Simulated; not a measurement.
What does this script print? It uses an electronic-structure code, Python API.

Script `f2h2osn.py`:
```python
'''Energy of F2H2OSn against one bond angle.'''

import dft as az
from ase import Atoms

atoms = Atoms(['O', 'Sn', 'F', 'F', 'H', 'H'], positions=[
    [0.1036, 0.7802, -1.3562],
    [0.1478, -0.2529, 0.2922],
    [1.7796, -1.2564, 0.3028],
    [-1.2786, -1.4672, 0.3538],
    [-0.8049, 1.3006, -1.3183],
    [0.0946, 0.8316, 1.6795],
])

# start the scan from a relaxed geometry
first = (
    az.Crystal.molecule_from_ase(atoms).calculation()
    .basis(gaussian='def2-SVP')
    .functional('r2scan0')
    .relax(force_tolerance=0.02, max_steps=80)
)
atoms.positions = first.run(threads=1).report['positions_ang']

rows = []
for angle in [90, 100, 110, 120, 135, 150, 165, 179]:
    bent = atoms.copy()
    bent.set_angle(1, 0, 4, angle, indices=[4])
    job = az.Crystal.molecule_from_ase(bent).calculation()
    job = job.basis(gaussian='def2-SVP')
    job = job.functional('r2scan0')
    rows.append((angle, job.run(threads=1).report['free_energy_ev']))
floor = min(e for _, e in rows)
for angle, e in rows:
    print(f'angle Sn1-O0-H4 = {angle:3d} deg   {1000 * (e - floor):9.1f} meV')
```

`python f2h2osn.py` gives:
```text
angle Sn1-O0-H4 =  90 deg       254.4 meV
angle Sn1-O0-H4 = 100 deg        73.7 meV
angle Sn1-O0-H4 = 110 deg         0.0 meV
angle Sn1-O0-H4 = 120 deg         5.6 meV
angle Sn1-O0-H4 = 135 deg       111.8 meV
angle Sn1-O0-H4 = 150 deg       270.7 meV
angle Sn1-O0-H4 = 165 deg       414.0 meV
angle Sn1-O0-H4 = 179 deg       485.1 meV
```

Caveats:
- These settings explore the input space; basis and method may be short of convergence.
- The scan is rigid, and the energies are electronic, in a modest basis. The zero is the lowest point of the grid, which needn't be the minimum.
- def2 sets replace the cores of elements past krypton by effective core potentials.
- Finished in 2.2 min on 1 thread of Arm Neoverse V1, on a shared host, peak memory 0.25 GiB.
